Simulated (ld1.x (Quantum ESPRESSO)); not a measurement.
# A TM potential for iodine, from input to tests

Task: generate the file, and judge it by its errors in other configurations, its logarithmic derivatives, its ghosts and its cutoff.

Method: ld1.x (Quantum ESPRESSO) 7.5, PBEsol, scalar-relativistic.

## (1) The design

The settings as typed:

```
element                 : iodine (I, Z = 53)
type                    : norm-conserving Troullier–Martins (Kleinman–Bylander form)
frozen core             : [Kr]
valence charge          : 17
reference configuration : 4d10 5s2 5p3.5 (charge +1.5)
partial waves           : 5s (bound): rc 1.55 bohr; 5p (bound): rc 1.65 bohr; 4d (bound): rc 1.35 bohr
local potential         : all-electron potential smoothed inside 1.55 bohr (lloc = -1)
core correction         : Bessel-smoothed model core, default radius (core density twice the valence density)
```

## (2) Generating the potential

File I.in:

```
 &input
   title='I', zed=53., rel=1, dft='PBESOL', iswitch=3,
   config='[Kr] 4d10 5s2 5p3.5',
   nld=3, rlderiv=1.80, eminld=-7.0, emaxld=5.0, deld=0.02
 /
 &inputp
   pseudotype=2, tm=.true., lloc=-1, rcloc=1.55,
   nlcc=.true., new_core_ps=.true.,
   file_pseudopw='I.UPF', file_wfcaegen='ae.wfc', file_wfcncgen='nc.wfc', file_beta='beta', file_chi='chi'
 /
3
5S  1  0   2.00   0.00  1.55  1.55  0.0
5P  2  1   3.50   0.00  1.65  1.65  0.0
4D  3  2  10.00   0.00  1.35  1.35  0.0
 &test
   configts(1)='4d10 5s2 5p3.5'
 /
```

Run with:

```bash
$ ld1.x < I.in > I.out
```

Output in I.out (without the banner and most projector matrices):

```text
     Program LD1 v.7.5
     --------------------------- All-electron run ----------------------------

     I
     scalar relativistic calculation

     atomic number is 53.00
     dft =PBESOL   lsd =0 sic =0 latt =0  beta=0.20 tr2=1.0E-14
     Exchange-correlation= PBESOL
                           (   1   4  10   8   0   0   0)
     mesh =1247 r(mesh) =  99.95380 a.u. xmin = -7.00 dx = 0.01250
     1 Ry =  13.60569312 eV, c = 137.03599908

     n l     nl                  e(Ry)          e(Ha)          e(eV)
     1 0     1S 1( 2.00)     -2424.2604     -1212.1302    -32983.7427
     2 0     2S 1( 2.00)      -375.5052      -187.7526     -5109.0092
     2 1     2P 1( 6.00)      -337.1936      -168.5968     -4587.7529
     3 0     3S 1( 2.00)       -76.6467       -38.3233     -1042.8315
     3 1     3P 1( 6.00)       -64.2336       -32.1168      -873.9428
     4 0     4S 1( 2.00)       -14.3461        -7.1731      -195.1893
     4 1     4P 1( 6.00)       -10.4534        -5.2267      -142.2260
     3 2     3D 1(10.00)       -45.6320       -22.8160      -620.8548
     4 2     4D 1(10.00)        -4.7778        -2.3889       -65.0058
     5 0     5S 1( 2.00)        -2.2854        -1.1427       -31.0946
     5 1     5P 1( 3.50)        -1.4595        -0.7297       -19.8575

     final scf error:  7.8E-15 reached in  23 iterations

     Etot =  -14225.389549 Ry,   -7112.694774 Ha, -193546.284758 eV

     Ekin =   14931.144599 Ry,    7465.572300 Ha,  203148.571396 eV
     Encl =  -34372.106710 Ry,  -17186.053355 Ha, -467656.335887 eV
     Eh   =    5570.688626 Ry,    2785.344313 Ha,   75793.079933 eV
     Exc  =    -355.116065 Ry,    -177.558032 Ha,   -4831.600199 eV

     normalization and overlap integrals

     s(1S/1S) =  1.000000  <r> =   0.0272  <r2> =    0.0010  r(max) =   0.0175
     s(2S/2S) =  1.000000  <r> =   0.1172  <r2> =    0.0162  r(max) =   0.0995
     s(2P/2P) =  1.000000  <r> =   0.1025  <r2> =    0.0128  r(max) =   0.0794
     s(3S/3S) =  1.000000  <r> =   0.3143  <r2> =    0.1129  r(max) =   0.2843
     s(3P/3P) =  1.000000  <r> =   0.3123  <r2> =    0.1131  r(max) =   0.2807
     s(4S/4S) =  1.000000  <r> =   0.7399  <r2> =    0.6186  r(max) =   0.6820
     s(4P/4P) =  1.000000  <r> =   0.7919  <r2> =    0.7147  r(max) =   0.7169
     s(3D/3D) =  1.000000  <r> =   0.2887  <r2> =    0.0986  r(max) =   0.2327
     s(4D/4D) =  1.000000  <r> =   0.9199  <r2> =    0.9905  r(max) =   0.7825
     s(5S/5S) =  1.000000  <r> =   1.8964  <r2> =    4.0485  r(max) =   1.6773
     s(5P/5P) =  1.000000  <r> =   2.2572  <r2> =    5.7748  r(max) =   1.9488

     ------------------------ End of All-electron run ------------------------

     --------------------- Generating NC pseudopotential ---------------------

      Generating local potential from pseudized AE potential:
      Matching radius rcloc =   1.5500

      Local pseudo, rcloc= 1.537 Estimated cut-off energy=    10.19 Ry

      Computing core charge for nlcc:

       r > 0.56 : true rho core
      Core charge pseudized with two Bessel functions
      Integrated core pseudo-charge :  16.31

      Wfc   5S  rcut= 1.537  Using Troullier-Martins method

      Wfc   5P  rcut= 1.657  Using Troullier-Martins method

      Wfc   4D  rcut= 1.356  Using Troullier-Martins method

     ------------------- End of pseudopotential generation -------------------

     [... the all-electron block is printed once more ...]


     Computing logarithmic derivative in   1.79675
     Computing logarithmic derivative in   1.79675
     Computing the partial wave expansion
     R is outside the sphere for l=    0 j= 0.00
     R is outside the sphere for l=    1 j= 0.00
     R is outside the sphere for l=    2 j= 0.00

     ---------------------- Testing the pseudopotential ----------------------

     I
     scalar relativistic calculation

     atomic number is 53.00   valence charge is 17.00
     dft =PBESOL   lsd =0 sic =0 latt =0  beta=0.20 tr2=1.0E-14
     mesh =1247 r(mesh) =  99.95380 xmin = -7.00 dx = 0.01250

     n l     nl             e AE (Ry)        e PS (Ry)    De AE-PS (Ry)
     3 2     4D   1(10.00)       -4.77784       -4.77786        0.00002
     1 0     5S   1( 2.00)       -2.28541       -2.28542        0.00001
     2 1     5P   1( 3.50)       -1.45950       -1.45949       -0.00001

     eps = 8.8E-17  iter =  6

     Etot =  -14225.389549 Ry,   -7112.694774 Ha, -193546.284758 eV
     Etotps =  -269.918686 Ry,    -134.959343 Ha,   -3672.430814 eV

     Ekin =     141.424923 Ry,      70.712462 Ha,    1924.184103 eV
     Encl =    -448.372414 Ry,    -224.186207 Ha,   -6100.417465 eV
     Ehrt =     166.491447 Ry,      83.245724 Ha,    2265.231540 eV
     Ecxc =     -79.115341 Ry,     -39.557671 Ha,   -1076.419054 eV
     (Ecc =     -49.726340 Ry,     -24.863170 Ha,    -676.561319 eV)
     Epseu=     -50.347302 Ry,     -25.173651 Ha,    -685.009936 eV

     ---------------------- End of pseudopotential test ----------------------
```

Run time: 1.1 s. Hardware: 1 thread of Neoverse-V2, shared host. (Generation and the later configuration tests together.)

Partial waves on a coarse radial grid (AE all-electron, PS pseudo):

| r (bohr) | 5s AE | 5s PS | 4d AE | 4d PS |
| --- | --- | --- | --- | --- |
| 0.082 | -0.1940 | 0.0238 | -0.2835 | 0.0068 |
| 0.165 | 0.1462 | 0.0482 | -0.6120 | 0.0522 |
| 0.248 | 0.2842 | 0.0732 | -0.5013 | 0.1616 |
| 0.330 | 0.0948 | 0.0990 | -0.1238 | 0.3348 |
| 0.413 | -0.1782 | 0.1265 | 0.3107 | 0.5539 |
| 0.495 | -0.3702 | 0.1555 | 0.6730 | 0.7764 |
| 0.578 | -0.4392 | 0.1876 | 0.9307 | 0.9678 |
| 0.660 | -0.3970 | 0.2229 | 1.0787 | 1.0963 |
| 0.742 | -0.2793 | 0.2627 | 1.1399 | 1.1555 |
| 0.825 | -0.1182 | 0.3090 | 1.1373 | 1.1524 |
| 0.908 | 0.0574 | 0.3625 | 1.0914 | 1.1030 |
| 0.990 | 0.2263 | 0.4233 | 1.0201 | 1.0268 |
| 1.072 | 0.3797 | 0.4915 | 0.9353 | 0.9381 |
| 1.155 | 0.5131 | 0.5661 | 0.8442 | 0.8449 |
| 1.238 | 0.6223 | 0.6418 | 0.7534 | 0.7535 |
| 1.320 | 0.7067 | 0.7115 | 0.6677 | 0.6677 |
| 1.402 | 0.7692 | 0.7697 | 0.5878 | 0.5878 |
| 1.485 | 0.8125 | 0.8125 | 0.5139 | 0.5139 |
| 1.568 | 0.8382 | 0.8382 | 0.4473 | 0.4473 |
| 1.650 | 0.8490 | 0.8490 | 0.3887 | 0.3887 |
| 1.733 | 0.8476 | 0.8476 | 0.3361 | 0.3361 |
| 1.815 | 0.8361 | 0.8361 | 0.2904 | 0.2904 |
| 1.898 | 0.8165 | 0.8165 | 0.2499 | 0.2499 |
| 1.980 | 0.7907 | 0.7907 | 0.2151 | 0.2151 |
| 2.062 | 0.7603 | 0.7603 | 0.1848 | 0.1848 |
| 2.145 | 0.7261 | 0.7261 | 0.1582 | 0.1582 |

(Continued in part 2 of 2.)
